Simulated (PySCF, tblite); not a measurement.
# C6H6BrPS: geometry, infrared bands and NMR shifts

What infrared bands and NMR shifts should C6H6BrPS (`CSc1cpcc(Br)c1`) show?

Programs: tblite 0.8.0 and PySCF 2.14.0, with density-fitted response routines of our own. Each step states its level of theory. These are calculated values for one molecule in the gas phase, unless marked as measured. Atoms are numbered from 0 throughout.

## Step 1: The starting structure

15 atoms, charge 0, multiplicity 1; geometry from: force field or distance geometry start.

Bonds of the start (Å): C0–S1 1.81, S1–C2 1.82, C2–C3 1.39, C3–P4 1.85, P4–C5 1.84, C5–C6 1.39, C6–Br7 1.91, C6–C8 1.40, C8–C2 1.41, C0–H9 1.10, C0–H10 1.09, C0–H11 1.10, C3–H12 1.09, C5–H13 1.09, C8–H14 1.09.

## Step 2: Relaxing the molecule with GFN2-xTB

What the job is given:

```
{"job": {"kind": "relax", "xc": "GFN2-xTB", "basis": "xTB"}, "charge": 0, "multiplicity": 1}
C     -2.802300     0.013400    -0.229800
S     -1.581600     0.505900    -1.475500
C     -0.076900     0.376700    -0.452900
C      0.082600     1.283600     0.593300
P      1.530000     1.262900     1.743800
C      2.503400    -0.085300     0.955900
C      2.071100    -0.804600    -0.152500
Br     3.220600    -2.180600    -0.800600
C      0.858500    -0.606300    -0.821000
H     -2.866100     0.749800     0.583300
H     -2.572800    -0.967700     0.185400
H     -3.796300    -0.043000    -0.705200
H     -0.669000     2.038900     0.815100
H      3.470700    -0.306300     1.417000
H      0.623800    -1.229500    -1.678200
```

The run is started by

```bash
$ OMP_NUM_THREADS=1 python probes_run.py task.json out
```

The driver reads the jobs from task.json and runs them one after another.

**Question.** This job is followed by: GFN2-xTB harmonic vibrations, gas phase; GIAO PBE0/pcSseg-1 NMR shielding, non-relativistic, gas phase. Predict these results of the whole session: strongest single infrared mode (GFN2-xTB); zero-point energy (GFN2-xTB); ¹³C shifts against TMS (PBE0/pcSseg-1); ¹H shifts against TMS (PBE0/pcSseg-1, means over atoms taken as alike); ³³S shifts against CS2 (PBE0/pcSseg-1); ³¹P shifts against H3PO4 (PBE0/pcSseg-1); ⁷⁹Br shifts against HBr (PBE0/pcSseg-1).

**Answer**, as computed:

| quantity | value |
| --- | --- |
| strongest single infrared mode (GFN2-xTB) | 1471 cm⁻¹, 199 km/mol |
| zero-point energy (GFN2-xTB) | 62.5 kcal/mol |
| ¹³C shifts against TMS (PBE0/pcSseg-1) | 160.3, 156.6, 149.6, 148.9, 135.3, 18.9 ppm |
| ¹H shifts against TMS (PBE0/pcSseg-1, means over atoms taken as alike) | 8.87, 8.15, 7.72, 2.45 ppm |
| ³³S shifts against CS2 (PBE0/pcSseg-1) | 47 ppm |
| ³¹P shifts against H3PO4 (PBE0/pcSseg-1) | 242.6 ppm |
| ⁷⁹Br shifts against HBr (PBE0/pcSseg-1) | 762 ppm |

Over 99 steps the energy fell by 0.492 eV; of the close pairs, C3–P4 changed most, 1.849 to 1.733 Å. All 39 modes are real, so the xTB geometry is a minimum. The strongest single mode, at 1471 cm⁻¹, moves mainly C8 and C2. Unscaled tight-binding wavenumbers are off by several per cent, some by more. Its intensities can rank the bands wrongly. C6 stands next to heavy halogen, whose spin-orbit shielding this run leaves out, so the computed shift lies too far downfield, most of all for carbon beside Br or I. At PBE0/pcSseg-1: The largest span, 1701 ppm, is at Br7, where the paramagnetic term is -1260 ppm. NICS(1)zz of -22 ppm above the planar ring from C2 marks a diatropic (aromatic) ring current. Spin-orbit coupling is left out, which matters for shieldings and couplings at and beside the heavy atoms.

Wall time with 15 atoms in the input: PBE0/pcSseg-1 NMR shielding in PySCF, 51 s, on one thread of Arm Neoverse V1. The hosts were shared with other jobs.
